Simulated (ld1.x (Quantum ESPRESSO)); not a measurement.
**Promethium: generating and testing a PAW potential**

Do these settings give a usable potential? It is generated, then checked for transferability, scattering, ghosts and hardness.

The numbers are computed with ld1.x (Quantum ESPRESSO) 7.5 (PBEsol, scalar-relativistic, spin-unpolarised reference atom).

**1. The design**

Typed settings, in words:

| Quantity | Value |
| --- | --- |
| element | promethium (Pm, Z = 61) |
| type | PAW |
| frozen core | [Kr] |
| valence charge | 25 |
| reference configuration | 4d10 4f5 5s2 5p6 5d0 6s2 6p0 |
| partial waves | 5s (bound): rcut 2.50, rcutus 2.85 bohr; 6s (bound): rcut 2.50, rcutus 2.85 bohr; 5p (bound): rcut 2.40, rcutus 2.65 bohr; 6p (bound, empty): rcut 2.40, rcutus 2.65 bohr; 4d (bound): rcut 0.95, rcutus 1.10 bohr; 5d (bound, empty): rcut 0.95, rcutus 1.10 bohr; 4f (bound): rcut 1.15, rcutus 1.55 bohr; 4f channel at 0.35 Ry: rcut 1.15, rcutus 1.55 bohr |
| local potential | all-electron potential smoothed inside 1.40 bohr (lloc = -1) |
| core correction | Bessel-smoothed model core, default radius (core density twice the valence density) |
| augmentation charge | GAUSS, radius 1.00 bohr |

**2. Generation**

Input file Pm.in:

```
 &input
   title='Pm', zed=61., rel=1, dft='PBESOL', iswitch=3,
   config='[Xe] 4f5 5d0 6s2 6p0',
   nld=4, rlderiv=3.10, eminld=-11.0, emaxld=5.0, deld=0.04
 /
 &inputp
   pseudotype=3, lpaw=.true., tm=.true., lloc=-1, rcloc=1.40,
   nlcc=.true., new_core_ps=.true.,
   which_augfun='GAUSS', rmatch_augfun=1.00,
   file_pseudopw='Pm.UPF', file_wfcaegen='ae.wfc', file_wfcncgen='nc.wfc', file_beta='beta', file_chi='chi', file_wfcusgen='us.wfc'
 /
8
5S  1  0   2.00   0.00  2.50  2.85  0.0
6S  2  0   2.00   0.00  2.50  2.85  0.0
5P  2  1   6.00   0.00  2.40  2.65  0.0
6P  3  1   0.00   0.00  2.40  2.65  0.0
4D  3  2  10.00   0.00  0.95  1.10  0.0
5D  4  2   0.00   0.00  0.95  1.10  0.0
4F  4  3   5.00   0.00  1.15  1.55  0.0
4F  4  3   0.00   0.35  1.15  1.55  0.0
 &test
   configts(1)='4d10 4f5 5s2 5p6 5d0 6s2 6p0'
 /
```

The run is started by

```
$ ld1.x < Pm.in > Pm.out
```

The output, Pm.out (without the banner and most projector matrices):

```text
     Program LD1 v.7.5
     --------------------------- All-electron run ----------------------------

     Pm
     scalar relativistic calculation

     atomic number is 61.00
     dft =PBESOL   lsd =0 sic =0 latt =0  beta=0.20 tr2=1.0E-14
     Exchange-correlation= PBESOL
                           (   1   4  10   8   0   0   0)
     mesh =1259 r(mesh) = 100.89962 a.u. xmin = -7.00 dx = 0.01250
     1 Ry =  13.60569312 eV, c = 137.03599908

     n l     nl                  e(Ry)          e(Ha)          e(eV)
     1 0     1S 1( 2.00)     -3307.7980     -1653.8990    -45004.8849
     2 0     2S 1( 2.00)      -537.8279      -268.9140     -7317.5214
     2 1     2P 1( 6.00)      -480.3455      -240.1727     -6535.4329
     3 0     3S 1( 2.00)      -117.2656       -58.6328     -1595.4799
     3 1     3P 1( 6.00)       -99.2193       -49.6096     -1349.9467
     4 0     4S 1( 2.00)       -23.2987       -11.6493      -316.9948
     4 1     4P 1( 6.00)       -17.3763        -8.6882      -236.4169
     3 2     3D 1(10.00)       -74.4760       -37.2380     -1013.2979
     5 0     5S 1( 2.00)        -3.0796        -1.5398       -41.8998
     5 1     5P 1( 6.00)        -1.6672        -0.8336       -22.6827
     4 2     4D 1(10.00)        -9.0146        -4.5073      -122.6504
     4 3     4F 1( 5.00)        -0.1609        -0.0804        -2.1889
     5 2     5D 1( 0.00)        -0.1337        -0.0668        -1.8190
     6 0     6S 1( 2.00)        -0.2617        -0.1308        -3.5602
     6 1     6P 1( 0.00)        -0.0885        -0.0442        -1.2039

     final scf error:  3.7E-15 reached in  30 iterations

     Etot =  -20033.942865 Ry,  -10016.971433 Ha, -272575.678671 eV

     Ekin =   21368.025949 Ry,   10684.012974 Ha,  290726.803703 eV
     Encl =  -48721.619738 Ry,  -24360.809869 Ha, -662891.406605 eV
     Eh   =    7769.673259 Ry,    3884.836630 Ha,  105711.790028 eV
     Exc  =    -450.022336 Ry,    -225.011168 Ha,   -6122.865797 eV

     normalization and overlap integrals

     s(1S/1S) =  1.000000  <r> =   0.0232  <r2> =    0.0007  r(max) =   0.0148
     s(2S/2S) =  1.000000  <r> =   0.0990  <r2> =    0.0116  r(max) =   0.0843
     s(2P/2P) =  1.000000  <r> =   0.0871  <r2> =    0.0093  r(max) =   0.0673
     s(3S/3S) =  1.000000  <r> =   0.2606  <r2> =    0.0776  r(max) =   0.2379
     s(3P/3P) =  1.000000  <r> =   0.2589  <r2> =    0.0777  r(max) =   0.2350
     s(4S/4S) =  1.000000  <r> =   0.5930  <r2> =    0.3969  r(max) =   0.5497
     s(4P/4P) =  1.000000  <r> =   0.6280  <r2> =    0.4485  r(max) =   0.5779
     s(3D/3D) =  1.000000  <r> =   0.2363  <r2> =    0.0657  r(max) =   0.1924
     s(5S/5S) =  1.000000  <r> =   1.4399  <r2> =    2.3337  r(max) =   1.2861
     s(5P/5P) =  1.000000  <r> =   1.6938  <r2> =    3.2656  r(max) =   1.4574
     s(4D/4D) =  1.000000  <r> =   0.6885  <r2> =    0.5502  r(max) =   0.6000
     s(4F/4F) =  1.000000  <r> =   1.0681  <r2> =    1.6274  r(max) =   0.6387
     s(5D/5D) =  1.000000  <r> =   3.3122  <r2> =   13.7275  r(max) =   2.2015
     s(6S/6S) =  1.000000  <r> =   4.3556  <r2> =   21.5269  r(max) =   3.7215
     s(6P/6P) =  1.000000  <r> =   6.0311  <r2> =   41.8377  r(max) =   4.9611

     ------------------------ End of All-electron run ------------------------

     --------------------- Generating PAW atomic setup --------------------

      Generating local potential from pseudized AE potential:
      Matching radius rcloc =   1.4000

      Local pseudo, rcloc= 1.404 Estimated cut-off energy=    12.59 Ry

      Computing core charge for nlcc:

       r > 0.41 : true rho core
      Core charge pseudized with two Bessel functions
      Integrated core pseudo-charge :  22.26
      Wfc-us  5S rcutus= 2.827  Estimated cut-off energy=     7.25 Ry
      Wfc-us  6S rcutus= 2.827  Estimated cut-off energy=    14.77 Ry
      Wfc-us  5P rcutus= 2.622  Estimated cut-off energy=    12.37 Ry
      Wfc-us  6P rcutus= 2.622  Estimated cut-off energy=    22.69 Ry
      Wfc-us  4D rcutus= 1.093  Estimated cut-off energy=   101.76 Ry
      Wfc-us  5D rcutus= 1.093  Estimated cut-off energy=   177.86 Ry
      Wfc-us  4F rcutus= 1.551  Estimated cut-off energy=    65.79 Ry
      Wfc-us  4F rcutus= 1.551  Estimated cut-off energy=    73.73 Ry

     Required augmentation: GAUSS   radius:    1.000000
     Message from routine us2paw:
     GAUSS augmentation functions are ususally harder than BESSEL; use BESSEL instead unless you have discontinuity in local potential

     Estimated PAW energy = -966.610956 Ryd

     The PAW screened D coefficients
     4.73055     6.32515     0.00000     0.00000     0.00000     0.00000
     0.00000     0.00000
     6.32515     6.01228     0.00000     0.00000     0.00000     0.00000
     0.00000     0.00000
     0.00000     0.00000     1.52084     1.17097     0.00000     0.00000
     0.00000     0.00000
     0.00000     0.00000     1.17097     0.58790     0.00000     0.00000
     0.00000     0.00000
     0.00000     0.00000     0.00000     0.00000   -10.15808    -2.12469
     0.00000     0.00000
     0.00000     0.00000     0.00000     0.00000    -2.12469    -1.81419
     0.00000     0.00000
     0.00000     0.00000     0.00000     0.00000     0.00000     0.00000
    -1.42092    -0.72270
     0.00000     0.00000     0.00000     0.00000     0.00000     0.00000
    -0.72270    -0.35764

     The PAW descreened D coefficients (US)
     8.33497    -7.95076     0.00000     0.00000     0.00000     0.00000
     0.00000     0.00000
    -7.95076    -8.19712     0.00000     0.00000     0.00000     0.00000
     0.00000     0.00000
     0.00000     0.00000     4.16782    -3.17938     0.00000     0.00000
     0.00000     0.00000
     0.00000     0.00000    -3.17938    -2.38230     0.00000     0.00000
     0.00000     0.00000
     0.00000     0.00000     0.00000     0.00000    -1.22975    -3.34656
     0.00000     0.00000
     0.00000     0.00000     0.00000     0.00000    -3.34656    -3.17737
     0.00000     0.00000
     0.00000     0.00000     0.00000     0.00000     0.00000     0.00000
    13.45118     7.98944
     0.00000     0.00000     0.00000     0.00000     0.00000     0.00000
     7.98944     4.75025

     ------------------- End of pseudopotential generation -------------------

     [... the all-electron block is printed once more ...]


     Computing logarithmic derivative in   3.10463
     Computing logarithmic derivative in   3.10463
     Computing the partial wave expansion
     R is outside the sphere for l=    0 j= 0.00
     R is outside the sphere for l=    0 j= 0.00
     R is outside the sphere for l=    1 j= 0.00
     R is outside the sphere for l=    1 j= 0.00
     R is outside the sphere for l=    2 j= 0.00
     R is outside the sphere for l=    2 j= 0.00
     R is outside the sphere for l=    3 j= 0.00
     R is outside the sphere for l=    3 j= 0.00

     ---------------------- Testing the pseudopotential ----------------------

     Pm
     scalar relativistic calculation

     atomic number is 61.00   valence charge is 25.00
     dft = SLA  PW   PSX  PSC   lsd =0 sic =0 latt =0  beta=0.20 tr2=1.0E-14
     mesh =1259 r(mesh) = 100.89962 xmin = -7.00 dx = 0.01250

     n l     nl             e AE (Ry)        e PS (Ry)    De AE-PS (Ry)
     3 2     4D   1(10.00)       -9.01464       -9.01471        0.00007
     4 3     4F   1( 5.00)       -0.16088       -0.16095        0.00006
     1 0     5S   1( 2.00)       -3.07958       -3.07964        0.00005
     2 1     5P   1( 6.00)       -1.66715       -1.66720        0.00005
     4 2     5D   1( 0.00)       -0.13369       -0.13370        0.00001
     2 0     6S   1( 2.00)       -0.26167       -0.26169        0.00003
     3 1     6P   1( 0.00)       -0.08849       -0.08851        0.00002

     eps = 6.0E-15  iter = 11

     Etot =  -20033.942865 Ry,  -10016.971433 Ha, -272575.678671 eV
     Etotps =  -966.610947 Ry,    -483.305473 Ha,  -13151.411914 eV

     Ekin =     861.545027 Ry,     430.772514 Ha,   11721.917251 eV
     Encl =   -1860.823742 Ry,    -930.411871 Ha,  -25317.796791 eV
     Ehrt =     482.690055 Ry,     241.345028 Ha,    6567.332765 eV
     Ecxc =    -450.022287 Ry,    -225.011144 Ha,   -6122.865139 eV
     (Ecc =    -111.937758 Ry,     -55.968879 Ha,   -1522.990780 eV)

     ---------------------- End of pseudopotential test ----------------------
```

Run time: 2.4 s. Hardware: 1 thread of Neoverse-V1, shared host. This counts the later configuration tests of the new file too.

Partial waves on a coarse radial grid (AE all-electron, PS pseudo):

```
r (bohr)   4f AE   4f PS
   0.143  0.1392  0.0012
   0.285  0.5386  0.0170
   0.428  0.8450  0.0745
   0.570  0.9684  0.1897
   0.713  0.9682  0.3514
   0.855  0.9078  0.5156
   0.998  0.8245  0.6341
   1.140  0.7382  0.6752
   1.283  0.6556  0.6459
   1.425  0.5808  0.5809
   1.568  0.5136  0.5136
   1.710  0.4546  0.4546
   1.853  0.4025  0.4025
   1.995  0.3573  0.3573
   2.138  0.3175  0.3175
   2.280  0.2831  0.2831
   2.423  0.2528  0.2528
   2.565  0.2266  0.2266
   2.708  0.2035  0.2035
   2.850  0.1835  0.1835
   2.992  0.1659  0.1659
   3.135  0.1504  0.1504
   3.278  0.1367  0.1367
   3.420  0.1247  0.1247
   3.563  0.1139  0.1139
   3.705  0.1044  0.1044
```

**3. Transferability test**

Input file Pm.test.in:

```
 &input
   title='Pm', zed=61., rel=1, dft='PBESOL', iswitch=2,
   config='[Xe] 4f5 5d0 6s2 6p0'
 /
 &test
   file_pseudo='Pm.UPF', nconf=8,
   configts(1)='4d10 4f5 5s2 5p6 5d0 6s2 6p0',
   configts(2)='4d10 4f5 5s2 5p6 5d0 6s1 6p0',
   configts(3)='4d10 4f5 5s2 5p6 5d0 6s0 6p0',
   configts(4)='4d10 4f4 5s2 5p6 5d0 6s0 6p0',
   configts(5)='4d10 4f3 5s2 5p6 5d0 6s0 6p0',
   configts(6)='4d10 4f5 5s2 5p6 5d0 6s0 6p2',
   configts(7)='4d10 4f4 5s2 5p6 5d1 6s1 6p0',
   configts(8)='4d10 4f6 5s2 5p6 5d0 6s0 6p0'
 /
```

The run is started by

```
$ ld1.x < Pm.test.in > Pm.test.out
```

Pm.test.out, the pseudopotential blocks, each with the warnings that came before it:

```text
     ---------------------- Testing the pseudopotential ----------------------

     Pm
     scalar relativistic calculation

     atomic number is 61.00   valence charge is 25.00
     dft =SLA  PW   PSX  PSC   lsd =0 sic =0 latt =0  beta=0.20 tr2=1.0E-14
     mesh =1259 r(mesh) = 100.89962 xmin = -7.00 dx = 0.01250

     n l     nl             e AE (Ry)        e PS (Ry)    De AE-PS (Ry)
     3 2     4D   1(10.00)       -9.01464       -9.01471        0.00007
     4 3     4F   1( 5.00)       -0.16088       -0.16095        0.00006
     1 0     5S   1( 2.00)       -3.07958       -3.07964        0.00005
     2 1     5P   1( 6.00)       -1.66715       -1.66720        0.00005
     4 2     5D   1( 0.00)       -0.13369       -0.13370        0.00001
     2 0     6S   1( 2.00)       -0.26167       -0.26169        0.00003
     3 1     6P   1( 0.00)       -0.08849       -0.08851        0.00002

     eps = 6.0E-15  iter = 11

     Etot =  -20033.942866 Ry,  -10016.971433 Ha, -272575.678672 eV
     Etotps =  -966.610947 Ry,    -483.305473 Ha,  -13151.411914 eV

     Ekin =     861.545027 Ry,     430.772514 Ha,   11721.917252 eV
     Encl =   -1860.823742 Ry,    -930.411871 Ha,  -25317.796791 eV
     Ehrt =     482.690055 Ry,     241.345028 Ha,    6567.332765 eV
     Ecxc =    -450.022287 Ry,    -225.011144 Ha,   -6122.865139 eV
     (Ecc =    -111.937758 Ry,     -55.968879 Ha,   -1522.990780 eV)

     ---------------------- End of pseudopotential test ----------------------

     ---------------------- Testing the pseudopotential ----------------------

     Pm
     [...]
     n l     nl             e AE (Ry)        e PS (Ry)    De AE-PS (Ry)
     3 2     4D   1(10.00)       -9.45586       -9.44414       -0.01173  !
     4 3     4F   1( 5.00)       -0.60282       -0.59232       -0.01050  !
     1 0     5S   1( 2.00)       -3.52678       -3.52396       -0.00282
     2 1     5P   1( 6.00)       -2.11321       -2.11128       -0.00193
     4 2     5D   1( 0.00)       -0.53494       -0.53449       -0.00045
     2 0     6S   1( 1.00)       -0.61061       -0.61510        0.00449
     3 1     6P   1( 0.00)       -0.38535       -0.38672        0.00137

     eps = 3.0E-15  iter = 22

     Etot =  -20033.509903 Ry,  -10016.754951 Ha, -272569.787911 eV
     Etotps =  -966.176048 Ry,    -483.088024 Ha,  -13145.494816 eV
     dEtot_ae =       0.432963 Ry
     dEtot_ps =       0.434899 Ry,   Delta E=      -0.001936 Ry

     [...]
     ---------------------- End of pseudopotential test ----------------------

     ---------------------- Testing the pseudopotential ----------------------

     Pm
     [...]
     n l     nl             e AE (Ry)        e PS (Ry)    De AE-PS (Ry)
     3 2     4D   1(10.00)       -9.97186       -9.94758       -0.02428  !
     4 3     4F   1( 5.00)       -1.11842       -1.09583       -0.02258  !
     1 0     5S   1( 2.00)       -4.04851       -4.04149       -0.00701  !
     2 1     5P   1( 6.00)       -2.63052       -2.62690       -0.00362
     4 2     5D   1( 0.00)       -0.99548       -0.99447       -0.00102
     2 0     6S   1( 0.00)       -0.98657       -0.97479       -0.01178  !
     3 1     6P   1( 0.00)       -0.70339       -0.71101        0.00762  !

     eps = 2.4E-15  iter = 18

     Etot =  -20032.713119 Ry,  -10016.356560 Ha, -272558.947124 eV
     Etotps =  -965.375116 Ry,    -482.687558 Ha,  -13134.597582 eV
     dEtot_ae =       1.229746 Ry
     dEtot_ps =       1.235831 Ry,   Delta E=      -0.006084 Ry

     [...]
     ---------------------- End of pseudopotential test ----------------------

     BEWARE! Errors in PS-KS equations
     Warning: n=1, l=0 expected 0 nodes, found 1
     Warning: n=2, l=0 expected 1 nodes, found 6
     Warning: n=2, l=1 expected 0 nodes, found 1
     ---------------------- Testing the pseudopotential ----------------------

     Pm
     [...]
     n l     nl             e AE (Ry)        e PS (Ry)    De AE-PS (Ry)
     3 2     4D   1(10.00)      -11.28237      -11.28237        0.00000
     4 3     4F   1( 4.00)       -2.33017       -0.75451       -1.57565  !
     1 0     5S   1( 2.00)       -5.09507       -5.17756        0.08249  !
     2 1     5P   1( 6.00)       -3.60648       -3.68877        0.08229  !
     4 2     5D   1( 0.00)       -1.78275       -1.78275        0.00000
     2 0     6S   1( 0.00)       -1.57768       -1.57768        0.00000
     3 1     6P   1( 0.00)       -1.21223       -1.21223        0.00000

     eps = 3.6E-28  iter =  7

     Etot =  -20031.005277 Ry,  -10015.502639 Ha, -272535.710750 eV
     Etotps =  -533.054698 Ry,    -266.527349 Ha,   -7252.578641 eV
     dEtot_ae =       2.937588 Ry
     dEtot_ps =     433.556249 Ry,   Delta E=    -430.618661 Ry

     [...]
     ---------------------- End of pseudopotential test ----------------------
```

5 tests gave no usable energy difference (4d10 4f4 5s2 5p6 5d0 6s0 6p0; 4d10 4f3 5s2 5p6 5d0 6s0 6p0; 4d10 4f5 5s2 5p6 5d0 6s0 6p2; 4d10 4f4 5s2 5p6 5d1 6s1 6p0; others); the test run stopped with "negative rho".

Excitation and ionisation energies from 4d10 4f5 5s2 5p6 5d0 6s2 6p0, with the error of the potential.

```csv
valence configuration,charge,ΔE all-electron (eV),error AE − PS (meV)
4d10 4f5 5s2 5p6 5d0 6s1 6p0,+1,5.891,-26
4d10 4f5 5s2 5p6 5d0 6s0 6p0,+2,16.732,-83
```

**4. Scattering by logarithmic derivatives**

Taken from the files of the generation run. The phase is arctan(r·u′/u) with u = r·R, unwrapped, with energies in Ry. A pole is an energy at which the radial function vanishes at the test radius. The pseudo phase is shifted by a multiple of π to meet the all-electron one at the reference energy. Levels narrower than the energy grid can be missing from the poles. Left out: s, p, where the overlap operator is not positive , so their phases aren't trusted. The last column is the largest difference on the grid between −1 and +1 Ry.

```tsv
channel	radius (bohr)	reference (Ry)	poles AE	poles PS	window around the reference with phases within 0.05 rad (Ry)	largest difference near zero (rad)
d	3.10	-0.13	0.60	0.60	the whole range	0.000
f	3.10	-0.16	-0.12, 3.15	-0.12, 3.15	the whole range	0.002
```

Phases (rad) along the scan:

```
E (Ry)    f AE    f PS    d AE    d PS
-11.00   1.476   1.476   1.473   1.473
-10.52   1.474   1.474   1.471   1.471
-10.04   1.472   1.472   1.468   1.468
 -9.56   1.470   1.470   1.466   1.466
 -9.08   1.467   1.467   1.463   1.463
 -8.60   1.464   1.464   1.460   1.460
 -8.12   1.462   1.462   1.457   1.457
 -7.64   1.458   1.458   1.453   1.453
 -7.16   1.455   1.455   1.449   1.449
 -6.68   1.451   1.451   1.445   1.445
 -6.20   1.447   1.447   1.440   1.440
 -5.72   1.442   1.442   1.434   1.434
 -5.24   1.437   1.437   1.428   1.428
 -4.76   1.431   1.431   1.420   1.420
 -4.28   1.425   1.425   1.411   1.411
 -3.80   1.417   1.417   1.401   1.401
 -3.32   1.408   1.408   1.388   1.388
 -2.84   1.397   1.397   1.371   1.371
 -2.36   1.383   1.383   1.349   1.349
 -1.88   1.365   1.365   1.317   1.317
 -1.40   1.341   1.341   1.264   1.264
 -0.92   1.304   1.304   1.151   1.151
 -0.44   1.215   1.215   0.720   0.720
  0.04  -1.817  -1.817  -1.114  -1.114
  0.52  -1.997  -1.997  -1.540  -1.540
  1.00  -2.319  -2.320  -1.678  -1.678
  1.48  -3.450  -3.450  -1.788  -1.788
  1.96  -4.322  -4.322  -1.951  -1.951
  2.44  -4.564  -4.564  -2.393  -2.393
  2.92  -4.675  -4.674  -3.724  -3.724
  3.40  -4.748  -4.747  -4.337  -4.337
  3.88  -4.815  -4.814  -4.518  -4.518
  4.36  -4.899  -4.897  -4.604  -4.604
  4.84  -5.059  -5.051  -4.656  -4.656
```

**5. Plane-wave convergence, by spherical Bessel functions**

A separate test, outside the generator: the pseudo-atom's Hamiltonian at the reference potential is diagonalised in spherical Bessel functions j_l(qr) that vanish at 20 bohr, with q² up to the cutoff.

No cutoffs are read. The overlap operator is not positive in s, p (lowest eigenvalue -0.237), so the test is not defined there. The ghost test is not conclusive.

**6. Summary of results**

| quantity | value |
| --- | --- |
| cutoffs | not determined |
| bound ghosts | not determined |
| largest test error (AE − PS) | -83 meV, for 4d10 4f5 5s2 5p6 5d0 6s0 6p0 (5 tests unsolved) |
| largest phase difference near zero energy, channels read | 0.002 rad |
| lowest eigenvalue of the overlap (Bessel basis) | -0.237 (p) |

**Reading.** The overlap operator is not positive definite in s, p, so a plane-wave run would break down once the basis is large enough. By total energies transferability is fair where solved: the largest error is 83 meV on 16.7 eV, for 4d10 4f5 5s2 5p6 5d0 6s0 6p0. The test run broke off, so later configurations gave nothing; the verdict rests on few tests. No cutoffs are read. Ghosts could not be judged. Near zero energy the phases of the channels with partial waves that could be evaluated agree within 0.002 rad.
